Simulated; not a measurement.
# MnCuO2 (Crednerite): how the settings move a single-point run

Aim: see which settings change the result for MnCuO2 (Crednerite), by how much, and at what cost.

A COD entry behind a cell of this session may itself be a prediction, so a difference from it is no test against experiment.

Computed with an electronic-structure code (reference: DFT, LDA, PAW with the program's default frozen-core files, scalar-relativistic, unless a step's input says otherwise).

## (1) The structure to begin with

Symmetry: C2/m, No. 12, monoclinic system. Conventional cell: a = 5.530 Å, b = 2.884 Å, c = 5.898 Å, α = 90.00°, β = 104.60°, γ = 90.00°. Mn (site symmetry 2/m) is surrounded by 6 O at 1.79 to 2.24 Å. Cu (site symmetry 2/m) is surrounded by 2 O at 2.04 Å. O (site symmetry m) has 3 Mn at 1.79 to 2.24 Å and 1 Cu at 2.04 Å as nearest neighbours.

As a file:

```xyz
4
Lattice="2.7650 -1.4420 0.0000 2.7650 1.4420 0.0000 -1.4867 0.0000 5.7075" Properties=species:S:1:pos:R:3 pbc="T T T"
Mn    0.0000    0.0000    0.0000
Cu    2.0216    0.0000    2.8538
O     2.0879    0.0000    0.8162
O     1.9554    0.0000    4.8914
```

## (2) Baseline

The input, input.yaml:

```yaml
crystal:
  lattice:
    - [2.765, -1.442, 0.0]
    - [2.765, 1.442, 0.0]
    - [-1.4867050749, 0.0, 5.7075486875]
  atoms:
    - { symbol: Mn, position: [0.0, 0.0, 0.0], spin: 2.7, spin_axis: [1.0, 0.0, 0.0] }
    - { symbol: Cu, position: [0.5, 0.5, 0.5] }
    - { symbol: O, position: [0.416, 0.416, 0.143] }
    - { symbol: O, position: [0.584, 0.584, 0.857] }
magnetization:
  noncollinear: true
  spin_spiral: { q: [0.0, 0.0, 0.0] }
kpoints:
  mp_grid: { grid: [12, 12, 5] }
scf:
  occupations: { method: fermi_dirac, width: 0.05 }
  lower_state_search: "off"
hamiltonian:
  xc: lda
  pseudopotentials: { kind: paw }
output:
  eigenvalues: false
```

The run is started by

```console
> dft run input.yaml --threads 2 --pin off --max-ram 6144MiB --backend cpu --events-out ev --progress --plain --runs-dir out
```

## (3) Variant: mp_grid.grid [6, 6, 2]

Changes to input.yaml since step 2:

```diff
@@ -14,3 +14,3 @@
 kpoints:
-  mp_grid: { grid: [12, 12, 5] }
+  mp_grid: { grid: [6, 6, 2] }
 scf:
```

**Question.** What will these runs give? Wanted: for each run, ending; energy change; abs. moment.

As calculated:

| run | ending | energy change | abs. moment (μB) | cycles | time |
| --- | --- | --- | --- | --- | --- |
| reference | converged | 0 | 3.61 | 22 | 2 min |
| 1: mp_grid.grid [6, 6, 2] | converged | -3.1 meV/atom | 3.60 | 19 | 13 s |

Residual by cycle in the longest SCF loop of each run; runs are numbered as in the table. The quantity is the density residual dr2, in eV.

| cycle | reference | run 1 |
| --- | --- | --- |
| 1 | 24.1 | 23.4 |
| 3 | 0.274 | 0.269 |
| 5 | 0.0388 | 0.0394 |
| 7 | 0.0252 | 0.0504 |
| 9 | 0.00116 | 0.00201 |
| 11 | 7.6e-4 | 5.3e-4 |
| 12 | 4.7e-4 | 3.6e-4 |
| 14 | 0.00362 | 0.00509 |
| 16 | 3.7e-5 | 5.7e-6 |
| 18 | 1.1e-7 | 1.2e-7 |
| 20 | 3.1e-8 | - |
| 22 | 5.8e-9 | - |

**Reading.** Changing the k-point mesh moves the energy by -3.1 meV/atom. Sampling errors of the energy have no fixed sign. Cost: 19 SCF cycles against 22, 13 s against 2 min.

Hardware for the timed runs behind this: 2 threads of Intel Xeon Platinum 8375C (Ice Lake). The hosts were shared with other jobs. The program was a development build.
